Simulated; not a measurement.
**One shape, several levels: KNH2 (SMILES [NH2][K])**

We compute a comparison of 5 runs (B3LYP/STO-3G, PBE0/STO-3G, CCSDT(Q)/STO-3G, CCSD/STO-3G, UCCSD(T)/STO-3G) of KNH2. 

The calculation is run with an electronic-structure code.

54 further runs of the same task are left out: 5 that didn't finish, 49 set aside as unsound or not needed.

## 1. The molecule

KNH2: 4 atoms, total charge 0, spin state singlet. SMILES: `[NH2][K]`. The H3–N1 distance was set to 1.527 Å, away from the relaxed value. At this shape a bond of the SMILES string is far longer than usual.

Bond lengths: N1–K2 2.387 Å, N1–H4 1.018 Å. Angles: K2–N1–H4 128.4°. A long bond or contact: N1–H3 1.527 Å.

## 2. A single-point energy at B3LYP/STO-3G (run 1)

The input, molecule.yaml:

```yaml
basis:
  gaussian:
    orbitals: STO-3G
crystal:
  periodic: [false, false, false]
  atoms:
    - symbol: N
      position_ang: [0.246026, 0.232111, -0.217804]
    - symbol: K
      position_ang: [2.227226, -0.197789, 1.042396]
    - symbol: H
      position_ang: [-1.148700, -0.357700, -0.023700]
    - symbol: H
      position_ang: [0.125626, 0.853011, -1.015304]
hamiltonian:
  xc: {name: B3LYP}
accuracy: high
```

Launch:

```
dft run molecule.yaml --threads 1 --pin off --max-ram 2610MiB --events-out events.jsonl --progress --plain --runs-dir runs
```

What it wrote:

```text
Warning: RAYON_NUM_THREADS=1 ignored (pool sized by the plan → 1); use --threads N
Functional definition: B3LYP
  name "B3LYP"
  parameter a0 = 0.2
  parameter ax = 0.72
  parameter ac = 0.81
  exchange = (1 - a0 - ax)*slater_x + ax*b88_x + a0*exact_x
  correlation = (1 - ac)*vwn_rpa_c + ac*lyp_c
402 factors; integrals over basis functions are off by at most 1.5e-8 eV
mean field evaluation 1: about -17652.2370 eV, gradient 3.0e1 eV
mean field evaluation 2: about -17609.8176 eV, gradient 9.3e1 eV
mean field evaluation 4: about -17632.9910 eV, gradient 5.1e1 eV
mean field evaluation 8: about -17655.9235 eV, gradient 2.8e-1 eV
mean field evaluation 16: about -17655.9239 eV, gradient 2.1e-4 eV
mean field evaluation 32: about -17655.9054 eV, gradient 5.9e-1 eV
mean field -17655.92390524 eV, -648.8432359027 hartree, gradient 5.7e-8 eV, S^2 0.000000; 2 other end points of the search recorded, 0 dependent functions left out
reference -17655.92393361 eV, -648.8432369451 hartree; 14, 14 occupied and 6, 6 virtual orbitals, 402 factors
Total energy: -17655.92393361 eV, -648.8432369451 hartree
```

It took 2.5 s on 1 thread of Arm Neoverse V1, shared host; peak memory 0.11 GiB.

## 3. A single-point energy at PBE0/STO-3G (run 2)

The input, job.yaml:

```yaml
crystal:
  periodic: [false, false, false]
  atoms:
    - {symbol: N, position_ang: [0.246026, 0.232111, -0.217804]}
    - {symbol: K, position_ang: [2.227226, -0.197789, 1.042396]}
    - {symbol: H, position_ang: [-1.148700, -0.357700, -0.023700]}
    - {symbol: H, position_ang: [0.125626, 0.853011, -1.015304]}
basis:
  gaussian:
    orbitals: STO-3G
hamiltonian:
  xc: pbe0
accuracy: high
total_charge: 0
```

Launch:

```
dft run job.yaml --threads 1 --pin off --max-ram 2610MiB --events-out events.jsonl --progress --plain --runs-dir runs
```

What it wrote:

```text
Warning: RAYON_NUM_THREADS=1 ignored (pool sized by the plan → 1); use --threads N
Functional definition: PBE0
  name "PBE0"
  parameter a = 0.25
  parameter kappa = 0.804
  parameter beta = 0.06672455060314922
  exchange = (1 - a)*pbe_x(kappa = kappa, mu = beta*pi^2/3) + a*exact_x
  correlation = pbe_c(beta = beta)
402 factors; integrals over basis functions are off by at most 1.5e-8 eV
mean field evaluation 1: about -17646.1622 eV, gradient 3.0e1 eV
mean field evaluation 2: about -17606.1271 eV, gradient 8.9e1 eV
mean field evaluation 4: about -17649.7854 eV, gradient 2.2e0 eV
mean field evaluation 8: about -17649.7953 eV, gradient 8.0e-2 eV
mean field evaluation 16: about -17649.7954 eV, gradient 1.1e-5 eV
mean field evaluation 32: about -17649.7711 eV, gradient 7.1e-1 eV
mean field -17649.79537596 eV, -648.6180166054 hartree, gradient 3.3e-8 eV, S^2 0.000000; 2 other end points of the search recorded, 0 dependent functions left out
reference -17649.79537769 eV, -648.6180166691 hartree; 14, 14 occupied and 6, 6 virtual orbitals, 402 factors
Total energy: -17649.79537769 eV, -648.6180166691 hartree
```

It took 1.9 s on 1 thread of Arm Neoverse V1, shared host; peak memory 0.11 GiB.

Runs 3 to 4 aren't shown in full; the table further down has their settings and results.

## 4. A single-point energy at UCCSD(T)/STO-3G (run 5)

The input, input.yaml:

```yaml
crystal:
  periodic: [false, false, false]
  atoms:
    - {symbol: N, position_ang: [0.246026, 0.232111, -0.217804]}
    - {symbol: K, position_ang: [2.227226, -0.197789, 1.042396]}
    - {symbol: H, position_ang: [-1.148700, -0.357700, -0.023700]}
    - {symbol: H, position_ang: [0.125626, 0.853011, -1.015304]}
basis:
  gaussian:
    orbitals: STO-3G
magnetization:
  spin_polarized: true
correlation:
  method: ccsd_t
  frozen_orbitals: {H: 0, K: 5, "N": 1}
accuracy: high
scf:
  omitted_lower_state_checks: [cluster_reference, increment]
```

Launch:

```
dft run input.yaml --threads 1 --pin off --max-ram 2610MiB --events-out events.jsonl --progress --plain --runs-dir runs
```

What it wrote:

```text
Warning: RAYON_NUM_THREADS=1 ignored (pool sized by the plan → 1); use --threads N
[... 15 lines left out ...]
6 core orbitals not correlated: weight in the atoms' cores, before any rotation towards them, 1.000 or more for the frozen orbitals, at most 0.000 for the correlated occupied ones
[... 99 lines left out ...]
Total energy: -17630.38578383 eV, -647.9047272510 hartree
Checks for a lower state left out: cluster_reference, increment
```

Run time: 0.93 s. Hardware: 1 thread of Arm Neoverse V1, shared host.

## 5. The series

```csv
run,level,frozen core orbitals,energy (Eh),wall time
1,B3LYP/STO-3G,–,-648.843237,2.5 s
2,PBE0/STO-3G,–,-648.618017,1.9 s
3,CCSDT(Q)/STO-3G,6,-647.907322,0.66 s
4,CCSD/STO-3G,6,-647.902939,0.4 s
5,UCCSD(T)/STO-3G,6,-647.904727,0.93 s
```

## 6. Summary of results

| quantity | value |
| --- | --- |
| run 5: total energy | -647.90473 Eh |
| run 5: correlation energy (6 core orbitals frozen) | -85.4 mEh |
| run 5: (T) correction | -0.92 mEh |
| run 5: ⟨S²⟩ of the reference determinant | 1.438 |
| run 5: T1 diagnostic | 0.051 |

In words: Totals of different functionals can't be ranked against each other. In runs 3, 4 the log says that unrestricted orbitals would lower the reference, so the values rest on an unstable closed-shell determinant (other closed-shell runs at this shape may share the fault). In runs 1, 2, 3, 4, 5 the basis is minimal, so the values are rough. Spin contamination of the reference: run 5 ⟨S²⟩ = 1.44. Where it is this large, the reference is a mixture of spin states, and values that rest on it are in doubt. All runs together took 6.3 s, the longest 2.5 s.
